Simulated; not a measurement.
# TiCl2: a scan of the volume, part 2 of 4

The task, for TiCl2: follow energy and moments against volume.

DFT PBE+U, scalar-relativistic, plane waves, PAW. The steps go on from the part before.

### Step 3. V/V0 = 0.86, start: ferromagnetic

Contents of input.yaml:

```yaml
crystal:
  lattice:
    - [5.7873137084, 0.0, 0.0]
    - [0.0, 5.7873137084, 0.0]
    - [0.0, 0.0, 3.8207726219]
  atoms:
    - { symbol: Ti, position: [0.0, 0.0, 0.0], spin: 1.0 }
    - { symbol: Ti, position: [0.5, 0.5, 0.5], spin: 1.0 }
    - { symbol: Cl, position: [0.3041285668, 0.3041285668, 0.0] }
    - { symbol: Cl, position: [0.6958714332, 0.6958714332, 0.0] }
    - { symbol: Cl, position: [0.8041285668, 0.1958714332, 0.5] }
    - { symbol: Cl, position: [0.1958714332, 0.8041285668, 0.5] }
basis:
  ecutwfc: 420
kpoints:
  mp_grid: { grid: [4, 4, 6] }
hamiltonian:
  xc: pbe
  hubbard: { sites: [{ species: Ti, l: d, u_eff: 4.0 }] }
scf:
  occupations: { method: gaussian, width: 0.02 }
output:
  forces: true
  stress: true
  eigenvalues: true
  populations: true
magnetization:
  spin_polarized: true
```

Launch:

```console
dft run input.yaml --threads 1 --pin off --max-ram 2560MiB --backend cpu --events-out ev --progress --plain --runs-dir out
```

The program printed:

```text
Warning: RAYON_NUM_THREADS=1 ignored (pool sized by the plan → 1); use --threads N
Ti: projections on atomic orbitals take those of the free atom [Ne] 3s2 3p6 3d2 4s2, of charge +0.00 (hamiltonian.pseudopotentials.projection_atoms); the dataset's partial waves leave at most 4.1e-7 of an orbital's norm unspanned inside its sphere
Cl: projections on atomic orbitals take those of the free atom [Ne] 3s2 3p5, of charge +0.00 (hamiltonian.pseudopotentials.projection_atoms); the dataset's partial waves leave at most 2.1e-7 of an orbital's norm unspanned inside its sphere
Engine: dft, x86_64-unknown-linux-gnu
Pseudopotentials: kind: paw
Pseudopotential: Ti, paw, valence charge 12, recommended cutoff 420 eV (normal), Ti.paw
Pseudopotential: Cl, paw, valence charge 7, recommended cutoff 420 eV (normal), Cl.paw
Functional definition: PBE
  parameter kappa = 0.804
  parameter beta = 0.06672455060314922
  exchange = pbe_x(kappa = kappa, mu = beta*pi^2/3)
  correlation = pbe_c(beta = beta)
Crystal: 6 atoms, lattice volume = 127.969 Å³
Basis set: ecut = 420 eV, 2505 PW (Γ), exchange–correlation on 80×80×54 points (8 copies of the dense FFT grid, shifted against one another)
Bands: 33, of which v1, the nominal top of the filled ones, is band 26 counted from 1 (25 counted from 0)
Symmetry: 16 space group operations
Space group: P42/mnm (ITA 136), of the structure as read, at distance tolerance 5.0e-5 Å
Magnetic group: BNS 136.495 (UNI 1155), of the structure as read, at distance tolerance 5.0e-5 Å
k-points: 24 of 96
Non-local potential: Ti, projectors of the file, l = 0: 3, l = 1: 2, l = 2: 3, l = 3: 1
Non-local potential: Cl, projectors of the file, l = 0: 2, l = 1: 2, l = 2: 2
PAW form: soft (Blöchl's): semilocal exchange-correlation on the pseudo side does not see the compensation charge
PAW one-centre angular grid: Ti, 590 points (default); XC on 64 Gauss nodes
PAW one-centre angular grid: Cl, 110 points (default); XC on 64 Gauss nodes
Initial density: superposition of atomic densities (chi_scale 0.1, normalization cell, long waves kept (reshape's long-wave potential 0.00 eV rms))
Starting moments: Σ|m| = 2 μB on 2 of 6 sites
Initial wavefunctions: pseudopotential atomic-orbital guess
Functional: x = pbe(κ = 0.804, μ = 0.2195149727645171), c = pbe(β = 0.06672455060314922)
SCF iter   1: F=—  HF=-9322.327066 eV  |F-HF|=—  |Δ(HF+E_count)|=         —  Δρ=9.04e-2 (↑9.04e-2 ↓2.43e-2)  dr2=2.31e1  dr2_m=1.78e0  M=4.000 μB ∫|m|=4.698 μB  β_m=1.00  ethr=3.10e-3  ⟨swp⟩=6.9  Hψ=6849  notcnv=0
preconditioner: auto → Resta (q_TF=auto, 2.348 Å⁻¹)  ε∞=9.1  [insulator: Δε(μ)=0.029 eV  Ē_g=6.907 eV  σ=0.020 eV  W_gap=0.68  n_scr=30 (ndim 8)  ℏωp=19.7 eV  f_vac=0.000  D(μ)=3.75/eV (n_scr^D=30)  ε∞_Penn≈9.1]
spin=Collinear: Resta preconditioning applied to the charge; magnetization (m = ρ↑ − ρ↓) channel mixes plain (no charge-response kernel on spin).
SCF iter   2: F=—  HF=-9319.974693 eV  |F-HF|=—  |Δ(HF+E_count)|=    2.35e0  Δρ=2.55e-2 (↑2.55e-2 ↓2.05e-2)  dr2=3.50e0  dr2_m=8.56e-2  M=4.000 μB ∫|m|=4.540 μB  β_m=1.00  ethr=3.10e-3  ⟨swp⟩=3.2  Hψ=3747  notcnv=0  defer=75
SCF iter   3: F=—  HF=-9320.405665 eV  |F-HF|=—  |Δ(HF+E_count)|=   4.31e-1  Δρ=1.82e-2 (↑1.82e-2 ↓9.44e-3)  dr2=7.40e-1  dr2_m=5.75e-2  M=4.000 μB ∫|m|=4.333 μB  β_m=0.30  ethr=3.10e-3  ⟨swp⟩=3.8  Hψ=2969  notcnv=0  defer=75
SCF iter   4: F=—  HF=-9321.160219 eV  |F-HF|=—  |Δ(HF+E_count)|=   7.55e-1  Δρ=1.44e-2 (↑1.44e-2 ↓8.88e-3)  dr2=4.39e-1  dr2_m=6.49e-2  M=4.000 μB ∫|m|=4.209 μB  β_m=0.30  ethr=1.42e-3  ⟨swp⟩=4.2  Hψ=3535  notcnv=0  defer=67
SCF iter   5: F=—  HF=-9321.528175 eV  |F-HF|=—  |Δ(HF+E_count)|=   3.68e-1  Δρ=7.13e-3 (↑7.13e-3 ↓4.25e-3)  dr2=4.58e-2  dr2_m=2.95e-2  M=4.000 μB ∫|m|=4.214 μB  β_m=1.00  ethr=8.45e-4  ⟨swp⟩=3.0  Hψ=2709  notcnv=0  defer=68
SCF iter   6: F=—  HF=-9321.839528 eV  |F-HF|=—  |Δ(HF+E_count)|=   3.11e-1  Δρ=3.08e-3 (↑3.08e-3 ↓1.86e-3)  dr2=1.98e-2  dr2_m=1.66e-3  M=4.000 μB ∫|m|=4.200 μB  β_m=1.00  ethr=8.80e-5  ⟨swp⟩=3.4  Hψ=3614  notcnv=0  defer=75
SCF iter   7: F=—  HF=-9321.989370 eV  |F-HF|=—  |Δ(HF+E_count)|=   1.50e-1  Δρ=9.25e-4 (↑9.25e-4 ↓8.66e-4)  dr2=3.37e-3  dr2_m=1.81e-4  M=4.000 μB ∫|m|=4.179 μB  β_m=0.30  ethr=3.81e-5  ⟨swp⟩=3.4  Hψ=3318  notcnv=0  defer=79
SCF iter   8: F=—  HF=-9322.073570 eV  |F-HF|=—  |Δ(HF+E_count)|=   8.42e-2  Δρ=6.71e-4 (↑6.71e-4 ↓5.67e-4)  dr2=3.92e-4  dr2_m=3.09e-4  M=4.000 μB ∫|m|=4.168 μB  β_m=0.30  ethr=6.48e-6  ⟨swp⟩=2.9  Hψ=3312  notcnv=0  defer=81
Mixer restart at iter 8: flushing history
spin-set hold released at iteration 8 (site moments contracting): the magnetisation degrees of freedom join the quasi-Newton model from the next iteration; the mixer history was flushed
SCF iter   9: F=—  HF=-9322.118473 eV  |F-HF|=—  |Δ(HF+E_count)|=   4.49e-2  Δρ=8.23e-4 (↑8.23e-4 ↓4.10e-4)  dr2=3.63e-4  dr2_m=3.65e-4  M=4.000 μB ∫|m|=4.162 μB  β_m=0.65  ethr=7.55e-7  ⟨swp⟩=2.5  Hψ=3065  notcnv=0  defer=80
SCF iter  10: F=—  HF=-9322.174455 eV  |F-HF|=—  |Δ(HF+E_count)|=   5.60e-2  Δρ=1.07e-3 (↑1.07e-3 ↓9.60e-5)  dr2=6.37e-4  dr2_m=3.50e-4  M=4.000 μB ∫|m|=4.141 μB  β_m=0.82  ethr=6.99e-7  ⟨swp⟩=3.2  Hψ=3548  notcnv=0  defer=80
SCF iter  11: F=—  HF=-9322.177838 eV  |F-HF|=—  |Δ(HF+E_count)|=   3.38e-3  Δρ=5.81e-4 (↑5.81e-4 ↓1.26e-4)  dr2=2.76e-4  dr2_m=9.42e-5  M=4.000 μB ∫|m|=4.137 μB  β_m=0.91  ethr=6.99e-7  ⟨swp⟩=2.4  Hψ=3284  notcnv=0  defer=80
SCF iter  12: F=—  HF=-9322.178830 eV  |F-HF|=—  |Δ(HF+E_count)|=   9.91e-4  Δρ=1.33e-4 (↑1.33e-4 ↓6.64e-5)  dr2=2.03e-5  dr2_m=5.51e-6  M=4.000 μB ∫|m|=4.134 μB  β_m=0.95  ethr=5.31e-7  ⟨swp⟩=2.6  Hψ=3190  notcnv=0  defer=80
SCF iter  13: F=—  HF=-9322.178870 eV  |F-HF|=—  |Δ(HF+E_count)|=   4.06e-5  Δρ=2.99e-5 (↑2.99e-5 ↓1.52e-5)  dr2=1.40e-6  dr2_m=3.78e-7  M=4.000 μB ∫|m|=4.134 μB  β_m=0.97  ethr=3.91e-8  ⟨swp⟩=2.4  Hψ=2821  notcnv=0  defer=80
iter 14 met the thresholds in force, and the SCF goes on: an eigenvalue changes by 0.12 meV, over its tolerance of 0.06 meV (output.eigenvalues, Limitations)
SCF iter  14: F=-9322.178872 eV  HF=-9322.178872 eV  |F-HF|=5.74e-8  |Δ(HF+E_count)|=   1.48e-6  Δρ=3.10e-6 (↑3.10e-6 ↓3.10e-6)  dr2=4.19e-8  dr2_m=2.35e-9  M=4.000 μB ∫|m|=4.134 μB  β_m=0.99  ethr=1.92e-10  ⟨swp⟩=10.0  Hψ=8599  notcnv=0
iter 15 met the thresholds in force, and the SCF goes on: an eigenvalue changes by 0.061 meV, over its tolerance of 0.055 meV (output.eigenvalues, Limitations)
SCF iter  15: F=-9322.178872 eV  HF=-9322.178872 eV  |F-HF|=7.29e-9  |Δ(HF+E_count)|=   6.08e-8  Δρ=1.13e-6 (↑1.13e-6 ↓9.18e-7)  dr2=7.00e-9  dr2_m=1.27e-10  M=4.000 μB ∫|m|=4.135 μB  β_m=1.00  ethr=8.06e-11  ⟨swp⟩=1.9  Hψ=4807  notcnv=0
Mixer restart at iter 15: flushing history
SCF iter  16: F=-9322.178872 eV  HF=-9322.178872 eV  |F-HF|=1.36e-9  |Δ(HF+E_count)|=   9.83e-9  Δρ=7.92e-7 (↑7.92e-7 ↓3.85e-7)  dr2=1.77e-9  dr2_m=7.65e-11  M=4.000 μB ∫|m|=4.135 μB  ethr=1.35e-11  ⟨swp⟩=1.1  Hψ=4528  notcnv=0
SCF 1 converged in 16 iterations: F = -9322.178872 eV  dr2 = 1.77e-9
Symmetry: 8 space group operations
Initial density: read from a saved state, or passed on in memory by an earlier SCF of this step, an earlier step, the calling program or the single point that the run made first
Starting moments: Σ|m| = 2 μB on 2 of 6 sites; this step starts from the density that it was given
Initial wavefunctions: those read from a saved state, or passed on in memory by an earlier step or the calling program
iter 1 solved again at ethr=3.45e-12 eV; its pass at ethr=1.92e-6 eV (dr2=1.79e-9 eV) is discarded
SCF iter   1: F=—  HF=-9322.178872 eV  |F-HF|=—  |Δ(HF+E_count)|=         —  Δρ=7.95e-7 (↑7.95e-7 ↓3.86e-7)  dr2=1.79e-9  dr2_m=7.71e-11  M=4.000 μB ∫|m|=4.135 μB  ethr=3.45e-12  ⟨swp⟩=1.0  Hψ=8291  notcnv=0
preconditioner: auto → Resta (q_TF=auto, 2.348 Å⁻¹)  ε∞=4.5  [insulator: Δε(μ)=3.027 eV  Ē_g=10.568 eV  σ=0.020 eV  W_gap=1.00  n_scr=30 (ndim 8)  ℏωp=19.7 eV  f_vac=0.041  D(μ)=0.00/eV (n_scr^D=0)  ε∞_Penn≈4.5]
spin=Collinear: Resta preconditioning applied to the charge; magnetization (m = ρ↑ − ρ↓) channel mixes plain (no charge-response kernel on spin).
SCF iter   2: F=—  HF=-9322.178869 eV  |F-HF|=—  |Δ(HF+E_count)|=   2.39e-6  Δρ=2.16e-5 (↑2.16e-5 ↓8.64e-6)  dr2=4.71e-7  dr2_m=8.38e-8  M=4.000 μB ∫|m|=4.135 μB  ethr=1.92e-6  ⟨swp⟩=1.0  Hψ=5582  notcnv=0
SCF iter   3: F=—  HF=-9322.178872 eV  |F-HF|=—  |Δ(HF+E_count)|=   2.26e-6  Δρ=3.00e-6 (↑3.00e-6 ↓1.44e-6)  dr2=3.38e-8  dr2_m=2.77e-9  M=4.000 μB ∫|m|=4.135 μB  ethr=1.92e-10  ⟨swp⟩=1.3  Hψ=3951  notcnv=0
SCF iter   4: F=-9322.178872 eV  HF=-9322.178872 eV  |F-HF|=2.98e-10  |Δ(HF+E_count)|=   1.38e-7  Δρ=3.66e-7 (↑3.66e-7 ↓1.68e-7)  dr2=2.98e-10  dr2_m=1.58e-11  M=4.000 μB ∫|m|=4.135 μB  ethr=9.08e-11  ⟨swp⟩=1.0  Hψ=3364  notcnv=0
an SCF along what the orbitals of the run's state read of its open shells (or to have them read: on a GPU, or by another smearing), with 8 of the crystal's symmetry operations given up, reached no lower state that the run goes on to. This is no proof of a minimum
k-points: 36 of 96
iter 1 solved again at ethr=3.45e-12 eV; its pass at ethr=1.92e-6 eV (dr2=1.79e-9 eV) is discarded
SCF iter   1: F=—  HF=-9322.178872 eV  |F-HF|=—  |Δ(HF+E_count)|=         —  Δρ=7.95e-7 (↑7.95e-7 ↓3.86e-7)  dr2=1.79e-9  dr2_m=7.71e-11  M=4.000 μB ∫|m|=4.135 μB  ethr=3.45e-12  ⟨swp⟩=1.0  Hψ=12468  notcnv=0
spin=Collinear: Resta preconditioning applied to the charge; magnetization (m = ρ↑ − ρ↓) channel mixes plain (no charge-response kernel on spin).
SCF iter   2: F=—  HF=-9322.178871 eV  |F-HF|=—  |Δ(HF+E_count)|=   1.23e-6  Δρ=1.80e-5 (↑1.80e-5 ↓9.97e-6)  dr2=1.16e-6  dr2_m=4.51e-8  M=4.000 μB ∫|m|=4.134 μB  ethr=1.92e-6  ⟨swp⟩=1.0  Hψ=8386  notcnv=0
SCF iter   3: F=-9322.178872 eV  HF=-9322.178872 eV  |F-HF|=1.89e-9  |Δ(HF+E_count)|=   1.11e-6  Δρ=2.90e-6 (↑2.90e-6 ↓7.98e-7)  dr2=8.53e-9  dr2_m=2.05e-9  M=4.000 μB ∫|m|=4.135 μB  ethr=1.92e-10  ⟨swp⟩=1.4  Hψ=5289  notcnv=0
an SCF along what the orbitals of the run's state read of its open shells (or to have them read: on a GPU, or by another smearing), with 8 of the crystal's symmetry operations given up (36 k-points in place of 24), reached no lower state that the run goes on to. This is no proof of a minimum
SCF converged after 16 iterations
an eigenvalue changed by more than its tolerance at an iteration that met the thresholds in force, so the SCF went on 2 times, its first undamped step at iteration 15: the last check found none over its tolerance
Magnetization: 4.0000 μB (28.0000 up, 24.0000 down)
Absolute magnetization: 4.1270 μB (∫|ρ↑−ρ↓|, with the PAW one-centre terms)
Spin contamination: 0.0096 ħ² per cell (⟨S²⟩ above its minimum at these occupations)
Per-site moments (μB) at R_I (Å): [(1.540370124449632, 1.0267700460766813), (1.5403701244496322, 1.0267700460766813), (0.002919643455688992, 1.0267700460766813), (0.002919643455688942, 1.0267700460766813), (0.002919643455689141, 1.0267700460766813), (0.002919643455689155, 1.0267700460766813)]
Free energy (F): -9322.178872 eV
Harris-Foulkes:  -9322.178872 eV  (|F-HF|=1.36e-9)
Internal energy: -9322.178872 eV  (E = F + TS)
E sigma→0 (E₀):  -9322.178872 eV
Fermi energy:    8.041725 eV
--- Per-component energies (eV) ---
  E_band       = -491.074962
  E_kinetic    = 1197.827089
  E_local      = -3349.068065  (includes V_loc(G=0)·N_el)
  E_nonlocal   = 140.655897
  E_hartree    = 1297.608191
  E_xc         = -625.215740
  E_vxc        = -734.267112  (∫ρ·V_xc dr)
  E_hubbard    = 2.566109  (on-site DFT+U / exact-exchange correction)
  E_vhub       = -5.417844  (the Hubbard potential's part of the band-sum identity)
  E_paw        = -4737.940451  (= ΣΔE_a)
  E_vpaw       = -336.019604  (= ΣTr[D̂ρ^β])
  E_aug_tail   = 0.000594  (compensation charges beyond the density's cutoff)
  E_ewald      = -3248.612496
  E_smearing   = -0.000000  (= −TS)
  E_closure    = 0.000000  (closes the sum)
  Σ components = -9322.178872   (vs F -9322.178872, Δ=0.00e0)
--- Forces (eV/Å), atoms counted from 1 ---
  atom   1  Ti     0.00000000    -0.00000000     0.00000000
  atom   2  Ti     0.00000000     0.00000000     0.00000000
  atom   3  Cl    -0.16963329    -0.16963329     0.00000000
  atom   4  Cl     0.16963329     0.16963329     0.00000000
  atom   5  Cl    -0.16963329     0.16963329     0.00000000
  atom   6  Cl     0.16963329    -0.16963329     0.00000000
  max |Σ_I F_I| component: 2.78e-17 eV/Å
--- Stress (GPa, compression-positive) ---
        7.941950       0.000000       0.000000
        0.000000       7.941950       0.000000
        0.000000       0.000000       9.952117
  P = ⅓ Tr σ = 8.6120 GPa (86.120 kbar)
--- Band table (eV; the first three rows and the last of 48) ---
  k-point 0 ↑: bands = ["-50.0824", "-50.0816", "-26.5087", "-26.5087", "-26.4760", "-26.4760", "-26.2490", "-26.2464", "-9.7174", "-8.7520", "-8.7520", "-8.7230", "-0.1363", "1.6969", "1.7779", "2.2912", "2.2912", "2.4854", "2.5451", "2.5451", "3.7837", "4.2045", "4.2045", "4.5107", "5.2523", "5.4059", "5.7371", "5.7371", "9.6098", "9.8898", "10.5023", "10.6145", "11.2044"]
  k-point 1 ↑: bands = ["-50.0819", "-50.0814", "-26.5079", "-26.5079", "-26.4745", "-26.4745", "-26.2579", "-26.2557", "-9.6029", "-8.7350", "-8.7350", "-8.7247", "0.0811", "1.7512", "1.9436", "2.0286", "2.0414", "2.0414", "2.7005", "2.7005", "3.0904", "3.8657", "3.8657", "4.3320", "5.5060", "5.7881", "6.0037", "6.0037", "9.5552", "9.9568", "10.5097", "10.8801", "10.8801"]
  k-point 2 ↑: bands = ["-50.0811", "-50.0809", "-26.5062", "-26.5062", "-26.4714", "-26.4714", "-26.2755", "-26.2745", "-9.3138", "-8.7851", "-8.7029", "-8.7029", "0.6408", "1.4486", "1.7211", "1.7760", "1.7760", "2.0420", "2.4140", "2.7946", "2.7946", "3.3486", "3.3486", "3.8145", "5.8215", "6.1913", "6.3782", "6.3782", "9.5720", "10.0644", "10.2114", "10.5998", "10.9240"]
  k-point 23 ↓: bands = ["-48.5163", "-48.5163", "-25.1743", "-25.1743", "-24.9971", "-24.9971", "-24.4055", "-24.4055", "-8.9043", "-8.9043", "-8.7166", "-8.7166", "0.7866", "0.7866", "1.4858", "1.4858", "2.6648", "2.6648", "2.9266", "2.9266", "3.7203", "3.7203", "3.9878", "3.9878", "10.4550", "10.4550", "11.2418", "11.2418", "11.3888", "11.3888", "11.8655", "11.8655", "11.9421"]
Occupation matrices written to <dir>
--- Löwdin populations: 6 sites ---
  site symbol       q [e]    m [muB]
     0     Ti     11.0746     1.9904
     1     Ti     11.0746     1.9904
     2     Cl      7.4136    -0.0134
     3     Cl      7.4136    -0.0134
     4     Cl      7.4136    -0.0134
     5     Cl      7.4136    -0.0134
  spilling = 0.003774 (of n_electrons = 52.000000)
```

Wall time 3.7 min (1 thread of Intel Xeon at 2.50GHz (Skylake/Cascade Lake), shared host); peak memory 0.96 GiB.

Result: -1553.6965 eV/atom at zero smearing, pressure 8.61 GPa, largest force 0.240 eV/Å and a gap of 3.03 eV on the mesh. Site moments in spheres: Ti +1.54 (×2) μB; cell moment 4.00 μB.

(Continued in part 3 of 4.)
